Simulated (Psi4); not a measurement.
# C2H9NSi (SMILES CN(C)[SiH3]) at MP2/6-31G(d) (spherical functions)

What is the energy change on altering one bond length of C2H9NSi at MP2/6-31G* (spherical functions)? 

Program for the calculation: Psi4 1.11.

2 further runs of the same task are left out: 2 set aside as unsound or not needed.

## 1. The molecule

C2H9NSi: 13 atoms, total charge 0, spin state singlet. As SMILES, `CN(C)[SiH3]`. The shape is that of a PBE0-D4/def2-TZVP optimisation.

Bond lengths: C1–N2 1.442 Å, N2–C3 1.442 Å, N2–Si4 1.717 Å, C1–H5 1.101 Å, C1–H6 1.097 Å, C1–H7 1.092 Å, C3–H8 1.097 Å, C3–H9 1.101 Å, C3–H10 1.092 Å, Si4–H11 1.497 Å, Si4–H12 1.487 Å, Si4–H13 1.487 Å. Some angles: C1–N2–C3 113.7°, C1–N2–Si4 120.9°, C3–N2–Si4 120.9°, N2–C1–H5 112.8°, N2–C1–H6 110.4°, N2–C1–H7 110.5°, N2–C3–H8 110.4°, N2–C3–H9 112.8°, N2–C3–H10 110.5°, N2–Si4–H11 115.3°.

## 2. The energy at MP2/6-31G(d) (spherical functions)

The input, job.json:

```json
{
  "schema_name": "qcschema_input",
  "schema_version": 1,
  "molecule": {
    "schema_name": "qcschema_molecule",
    "schema_version": 2,
    "symbols": ["C", "N", "C", "Si", "H", "H", "H", "H", "H", "H", "H", "H", "H"],
    "geometry": [-1.61269227, 1.98704702, -1.0722306, -0.12150939, 0.19161823, 0.33429255, 2.37595266, 1.08999403, 0.95185505, -0.76420524, -2.98652317, 0.19256309, -0.78631504, 2.44247102, -2.9262409, -1.7905155, 3.76338958, -0.01776343, -3.5162134, 1.25421123, -1.38970459, 2.26275806, 2.85178569, 2.03901449, 3.53397683, 1.47077384, -0.73396963, 3.37712956, -0.29612008, 2.10836744, 0.12982418, -4.29969385, -2.14880758, -3.5521182, -3.31136709, 0.31558426, 0.50191126, -4.22297097, 2.37481882],
    "molecular_charge": 0,
    "molecular_multiplicity": 1,
    "fix_symmetry": "c1"
  },
  "driver": "energy",
  "model": {
    "method": "mp2",
    "basis": "6-31G*"
  },
  "keywords": {
    "reference": "rhf",
    "puream": true,
    "e_convergence": 1e-09,
    "d_convergence": 1e-08,
    "scf_type": "pk",
    "num_frozen_docc": 8,
    "mp2_type": "conv"
  }
}
```

Launch:

```bash
$ psi4 --qcschema job.json -n 1 --memory 1600MB
```

stdout:

```text
Psi4 1.11 release

   => Loading Basis Set <=

    Name: 6-31G*
    Role: ORBITAL
    Keyword: BASIS

         ---------------------------------------------------------
                                   SCF
                              RHF Reference
                        1 Threads,   1525 MiB Core
         ---------------------------------------------------------

  ==> Geometry <==

    Molecular point group: c1
    Full point group: C1

    Geometry (in Bohr), charge = 0, multiplicity = 1:

       Center              X                  Y                   Z               Mass
    ------------   -----------------  -----------------  -----------------  -----------------
         C           -1.429338200723     2.577266755152    -1.182053769948    12.000000000000
         N            0.061844679277     0.781837965152     0.224469380052    14.003074004430
         C            2.559306729277     1.680213765152     0.842031880052    12.000000000000
         SI          -0.580851170723    -2.396303434848     0.082739920052    27.976926534650
         H           -0.602960970723     3.032690755152    -3.036064069948     1.007825032230
         H           -1.607161430723     4.353609315152    -0.127586599948     1.007825032230
         H           -3.332859330723     1.844430965152    -1.499527759948     1.007825032230
         H            2.446112129277     3.442005425152     1.929191320052     1.007825032230
         H            3.717330899277     2.060993575152    -0.843792799948     1.007825032230
         H            3.560483629277     0.294099655152     1.998544270052     1.007825032230
         H            0.313178249277    -3.709474114848    -2.258630749948     1.007825032230
         H           -3.368764130723    -2.721147354848     0.205761090052     1.007825032230
         H            0.685265329277    -3.632751234848     2.264995650052     1.007825032230

  Running in c1 symmetry.

  Rotational constants: A =      0.28248  B =      0.14920  C =      0.10549 [cm^-1]
  Rotational constants: A =   8468.53192  B =   4472.86750  C =   3162.38336 [MHz]
  Nuclear repulsion =  180.635291707555581

  Charge       = 0
  Multiplicity = 1
  Electrons    = 42
  Nalpha       = 21
  Nbeta        = 21

  ==> Algorithm <==

  SCF Algorithm Type is PK.
  DIIS enabled.
  MOM disabled.
  Fractional occupation disabled.
  Guess Type is SAD.
  Energy threshold   = 1.00e-09
  Density threshold  = 1.00e-08
  Integral threshold = 1.00e-12

  ==> Primary Basis <==

  Basis Set: 6-31G*
    Blend: 6-31G*
    Number of shells: 44
    Number of basis functions: 78
    Number of Cartesian functions: 82
    Spherical Harmonics?: true
    Max angular momentum: 2

  ==> Integral Setup <==

  Using in-core PK algorithm.
   Calculation information:
      Number of atoms:                  13
      Number of AO shells:              44
      Number of primitives:            108
      Number of atomic orbitals:        82
      Number of basis functions:        78

      Integral cutoff                 1.00e-12
      Number of threads:                 1

  Performing in-core PK
  Using 9495642 doubles for integral storage.
  We computed 467024 shell quartets total.
  Whereas there are 490545 unique shell quartets.

  ==> DiskJK: Disk-Based J/K Matrices <==

    J tasked:                  Yes
    K tasked:                  Yes
    wK tasked:                  No
    Memory [MiB]:             1144
    Schwarz Cutoff:          1E-12

  Minimum eigenvalue in the overlap matrix is 9.7261430128E-03.
  Reciprocal condition number of the overlap matrix is 1.8378943031E-03.
    Using symmetric orthogonalization.

  ==> Pre-Iterations <==

  SCF Guess: Superposition of Atomic Densities via on-the-fly atomic UHF (no occupation information).

   -------------------------
    Irrep   Nso     Nmo
   -------------------------
     A         78      78
   -------------------------
    Total      78      78
   -------------------------

  ==> Iterations <==

                        Total Energy        Delta E     RMS |[F,P]|

   @RHF iter SAD:  -423.60436358606705   -4.23604e+02   0.00000e+00
   @RHF iter   1:  -424.23692511562598   -6.32562e-01   4.79796e-03 DIIS/ADIIS
   @RHF iter   2:  -424.31315913620841   -7.62340e-02   2.46640e-03 DIIS/ADIIS
   @RHF iter   3:  -424.33084100424838   -1.76819e-02   5.92477e-04 DIIS/ADIIS
   @RHF iter   4:  -424.33236667053711   -1.52567e-03   1.00788e-04 DIIS/ADIIS
   @RHF iter   5:  -424.33241496462881   -4.82941e-05   2.41382e-05 DIIS
   @RHF iter   6:  -424.33241767531467   -2.71069e-06   5.11736e-06 DIIS
   @RHF iter   7:  -424.33241783670752   -1.61393e-07   1.20733e-06 DIIS
   @RHF iter   8:  -424.33241784911223   -1.24047e-08   2.54072e-07 DIIS
   @RHF iter   9:  -424.33241784972392   -6.11692e-10   4.88203e-08 DIIS
   @RHF iter  10:  -424.33241784974592   -2.19984e-11   1.16133e-08 DIIS
   @RHF iter  11:  -424.33241784974791   -1.98952e-12   2.85336e-09 DIIS
  Energy and wave function converged.

  ==> Post-Iterations <==

    Orbital Energies [Eh]
    ---------------------

    Doubly Occupied:

       1A    -68.762365     2A    -15.537698     3A    -11.248041
       4A    -11.248021     5A     -6.122780     6A     -4.228681
       7A     -4.228550     8A     -4.227951     9A     -1.201866
      10A     -0.957203    11A     -0.859083    12A     -0.714868
      13A     -0.625958    14A     -0.612574    15A     -0.609848
      16A     -0.543060    17A     -0.518296    18A     -0.492878
      19A     -0.473515    20A     -0.471719    21A     -0.350136

    Virtual:

      22A      0.157532    23A      0.203802    24A      0.208602
      25A      0.247618    26A      0.292575    27A      0.308372
      28A      0.315355    29A      0.319951    30A      0.323146
      31A      0.343863    32A      0.352109    33A      0.396600
      34A      0.396615    35A      0.409017    36A      0.474537
      37A      0.589378    38A      0.671946    39A      0.732068
      40A      0.785754    41A      0.800685    42A      0.833892
      43A      0.877624    44A      0.897503    45A      0.925422
      46A      0.975382    47A      1.000675    48A      1.021239
      49A      1.101473    50A      1.127623    51A      1.141088
      52A      1.158880    53A      1.213548    54A      1.240660
      55A      1.252863    56A      1.276036    57A      1.314839
      58A      1.386999    59A      1.433172    60A      1.449489
      61A      1.466438    62A      1.689743    63A      1.697382
      64A      1.769283    65A      1.909969    66A      2.194507
      67A      2.272330    68A      2.356265    69A      2.368325
      70A      2.378021    71A      2.439976    72A      2.548171
      73A      2.584038    74A      2.676000    75A      2.815590
      76A      2.886275    77A      2.998100    78A      3.096915

    Final Occupation by Irrep:
              A
    DOCC [    21 ]
    NA   [    21 ]
    NB   [    21 ]

  @RHF Final Energy:  -424.33241784974791

   => Energetics <=

    Nuclear Repulsion Energy =            180.6352917075555808
    One-Electron Energy =                -941.8652384480492401
    Two-Electron Energy =                 336.8975288907457752
    Total Energy =                       -424.3324178497479124

Computation Completed

Properties will be evaluated at   0.000000,   0.000000,   0.000000 [a0]

Properties computed using the SCF density matrix

 Multipole Moments:

 ------------------------------------------------------------------------------------
     Multipole            Electronic (a.u.)      Nuclear  (a.u.)        Total (a.u.)
 ------------------------------------------------------------------------------------

 L = 1.  Multiply by 2.5417464519 to convert [e a0] to [Debye]
 Dipole X            :         -0.7586925            0.8914319            0.1327394
 Dipole Y            :         -2.1021942            2.4339578            0.3317636
 Dipole Z            :          0.5628467           -0.6775964           -0.1147498
 Magnitude           :                                                    0.3753057

 ------------------------------------------------------------------------------------

	total time  =          1 seconds =       0.02 minutes
 MINTS: Wrapper to libmints.

   Calculation information:
      Number of threads:                 1
      Number of atoms:                  13
      Number of AO shells:              44
      Number of SO shells:              44
      Number of primitives:            108
      Number of atomic orbitals:        82
      Number of basis functions:        78

      Number of irreps:                  1
      Integral cutoff                 1.00e-12
      Number of functions per irrep: [  78 ]

 OEINTS: Overlap, kinetic, potential, dipole, and quadrupole integrals
         stored in file 35.

      Computing two-electron integrals...done
      Computed 4613896 non-zero two-electron integrals.
        Stored in file 33.

  Module OCC Options:
  ----------------------------------------------------------------------------
  ACTIVE                        => (empty)
  BASIS_RELATIVISTIC            => (empty)
  BENCH                         => (empty)
  CACHELEVEL                    => (empty)
  CCL_ENERGY                    => (empty)
  CC_MAXITER                    => (empty)
  CC_TYPE                       => (empty)
  CEPA_OS_SCALE                 => (empty)
  CEPA_SOS_SCALE                => (empty)
  CEPA_SS_SCALE                 => (empty)
  CEPA_TYPE                     => (empty)
  CI_TYPE                       => (empty)
  CUBEPROP_BASIS_FUNCTIONS      => (empty)
  CUBEPROP_FILEPATH             => (empty)
  CUBEPROP_ISOCONTOUR_THRESHOLD => (empty)
  CUBEPROP_ORBITALS             => (empty)
  CUBEPROP_TASKS                => (empty)
  CUBIC_BASIS_TOLERANCE         => (empty)
  CUBIC_BLOCK_MAX_POINTS        => (empty)
  CUBIC_GRID_OVERAGE            => (empty)
  CUBIC_GRID_SPACING            => (empty)
  CUTOFF                        => (empty)
  DDX                           => (empty)
  DEBUG                         => (empty)
  DERTYPE                       => (empty)
  DF_BASIS_CC                   => (empty)
  DIE_IF_NOT_CONVERGED          => (empty)
  DIIS_MAX_VECS                 => (empty)
  DIIS_MIN_VECS                 => (empty)
  DKH_ORDER                     => (empty)
  DOCC                          => (empty)
  DO_DIIS                       => (empty)
  DO_LEVEL_SHIFT                => (empty)
  DO_SCS                        => (empty)
  DO_SOS                        => (empty)
  E3_SCALE                      => (empty)
  EA_POLES                      => (empty)
  EKT_EA                        => (empty)
  EKT_IP                        => (empty)
  EP_EA_POLES                   => (empty)
  EP_IP_POLES                   => (empty)
  EP_MAXITER                    => (empty)
  EXTERNAL_POTENTIAL_SYMMETRY   => (empty)
  E_CONVERGENCE                 => 1e-09           !
  FREEZE_CORE                   => (empty)
  FREEZE_CORE_POLICY            => (empty)
  FROZEN_DOCC                   => (empty)
  FROZEN_UOCC                   => (empty)
  INTEGRAL_PACKAGE              => (empty)
  IP_POLES                      => (empty)
  LEVEL_SHIFT                   => (empty)
  LITERAL_CFOUR                 => (empty)
  LS_THC_BASIS_TOLERANCE        => (empty)
  LS_THC_DF                     => (empty)
  LS_THC_PRUNING_SCHEME         => (empty)
  LS_THC_RADIAL_POINTS          => (empty)
  LS_THC_SPHERICAL_POINTS       => (empty)
  LS_THC_S_EPSILON              => (empty)
  LS_THC_WEIGHTS_TOLERANCE      => (empty)
  MAT_NUM_COLUMN_PRINT          => (empty)
  MAX_MOGRAD_CONVERGENCE        => (empty)
  MAX_RADIAL_MOMENT             => (empty)
  MBIS_D_CONVERGENCE            => (empty)
  MBIS_MAXITER                  => (empty)
  MBIS_PRUNING_SCHEME           => (empty)
  MBIS_RADIAL_POINTS            => (empty)
  MBIS_SPHERICAL_POINTS         => (empty)
  MOGRAD_DAMPING                => (empty)
  MOLDEN_WITH_VIRTUAL           => (empty)
  MO_MAXITER                    => (empty)
  MO_READ                       => (empty)
  MO_STEP_MAX                   => (empty)
  MO_WRITE                      => (empty)
  MP2_OS_SCALE                  => (empty)
  MP2_SOS_SCALE                 => (empty)
  MP2_SOS_SCALE2                => (empty)
  MP2_SS_SCALE                  => (empty)
  MP2_TYPE                      => CONV            !
  MP_TYPE                       => (empty)
  NAT_ORBS                      => (empty)
  NUM_FROZEN_DOCC               => 8               !
  NUM_FROZEN_UOCC               => (empty)
  NUM_GPUS                      => (empty)
  OCC_ORBS_PRINT                => (empty)
  OEPROP                        => (empty)
  OPT_METHOD                    => (empty)
  ORBITAL_OPTIMIZER_PACKAGE     => (empty)
  ORB_OPT                       => FALSE           !
  ORB_RESP_SOLVER               => (empty)
  ORTH_TYPE                     => (empty)
  OS_SCALE                      => (empty)
  PARENT_SYMMETRY               => (empty)
  PCG_BETA_TYPE                 => (empty)
  PCG_CONVERGENCE               => (empty)
  PCG_MAXITER                   => (empty)
  PCM                           => (empty)
  PE                            => (empty)
  PRINT                         => (empty)
  PRINT_NOONS                   => (empty)
  PROPERTIES                    => (empty)
  PROPERTIES_ORIGIN             => (empty)
  PUREAM                        => TRUE            !
  QC_MODULE                     => (empty)
  RAS1                          => (empty)
  RAS2                          => (empty)
  RAS3                          => (empty)
  RAS4                          => (empty)
  RELATIVISTIC                  => (empty)
  RELAXED                       => (empty)
  REMP_A                        => (empty)
  RESTRICTED_DOCC               => (empty)
  RESTRICTED_UOCC               => (empty)
  RMS_MOGRAD_CONVERGENCE        => (empty)
  R_CONVERGENCE                 => (empty)
  SCF_TYPE                      => PK              !
  SCREENING                     => (empty)
  SCS_TYPE                      => (empty)
  SOCC                          => (empty)
  SOS_TYPE                      => (empty)
  SPIN_SCALE_TYPE               => NONE            !
  SS_SCALE                      => (empty)
  SYMMETRIZE                    => (empty)
  TPDM_ABCD_TYPE                => (empty)
  WFN                           => (empty)
  WFN_TYPE                      => OMP2            !
  WRITER_FILE_LABEL             => (empty)
  ZORA_BASIS_TOLERANCE          => (empty)
  ZORA_NR_DEBUG                 => (empty)
  ZORA_PRUNING_SCHEME           => (empty)
  ZORA_RADIAL_POINTS            => (empty)
  ZORA_SPHERICAL_POINTS         => (empty)

 ==============================================================================
 ==============================================================================
 ==============================================================================

                             MP2

 ==============================================================================
 ==============================================================================
 ==============================================================================

	MO spaces per irreps...

	IRREP   FC    OCC   VIR  FV
	==============================
	   A     8    13    57    0
	==============================

	Memory is   1600 MB
	Cost of iabc is     24 MB
	Cost of abcd is     80 MB
	Switching to the incore algorithm for iabc..
	Switching to the incore algorithm for abcd..

	Computing MP2 energy using SCF MOs (Canonical MP2)...
	==============================================================================
	Nuclear Repulsion Energy (a.u.)    :   180.63529170755558
	SCF Energy (a.u.)                  :  -424.33241784974791
	REF Energy (a.u.)                  :  -424.33241784974791
	Alpha-Alpha Contribution (a.u.)    :    -0.05734400866161
	Alpha-Beta Contribution (a.u.)     :    -0.38674881468031
	Beta-Beta Contribution (a.u.)      :    -0.05734400866161
	Scaled_SS Correlation Energy (a.u.):    -0.03822933910774
	Scaled_OS Correlation Energy (a.u.):    -0.46409857761637
	SCS-MP2 Total Energy (a.u.)        :  -424.83474576647200
	SOS-MP2 Total Energy (a.u.)        :  -424.83519130883229
	SCSN-MP2 Total Energy (a.u.)       :  -424.53426876023684
	SCS-MP2-VDW Total Energy (a.u.)    :  -424.88480034120033
	SOS-PI-MP2 Total Energy (a.u.)     :  -424.87386619030036
	MP2 Correlation Energy (a.u.)      :    -0.50143683200354
	MP2 Total Energy (a.u.)            :  -424.83385468175146
	==============================================================================

	total time  =          1 seconds =       0.02 minutes

    Psi4 run time: 0:00:03.17
```

The result, in JSON:

```text
{
 "driver": "energy",
 "model": {
  "method": "mp2",
  "basis": "6-31G*"
 },
 "success": true,
 "return_result": -424.83385468175146,
 "properties": {
  "calcinfo_nbasis": 78,
  "calcinfo_nmo": 78,
  "calcinfo_nalpha": 21,
  "calcinfo_nbeta": 21,
  "calcinfo_natom": 13,
  "nuclear_repulsion_energy": 180.63529170755558,
  "return_energy": -424.83385468175146,
  "scf_one_electron_energy": -941.8652384480492,
  "scf_two_electron_energy": 336.8975288907458,
  "scf_dipole_moment": [0.13273937303678396, 0.3317636201215599, -0.11474977083351567],
  "scf_total_energy": -424.3324178497479,
  "scf_iterations": 11,
  "mp2_same_spin_correlation_energy": -0.11468801732322792,
  "mp2_opposite_spin_correlation_energy": -0.38674881468031125,
  "mp2_singles_energy": 0.0,
  "mp2_doubles_energy": -0.5014368320035392,
  "mp2_correlation_energy": -0.5014368320035487,
  "mp2_total_energy": -424.83385468175146
 }
}
```

It took 4.2 s on 1 thread of Intel Xeon 6975P-C (Granite Rapids), shared host; peak memory 0.34 GiB.

(Part 1 of 2 ends here.)
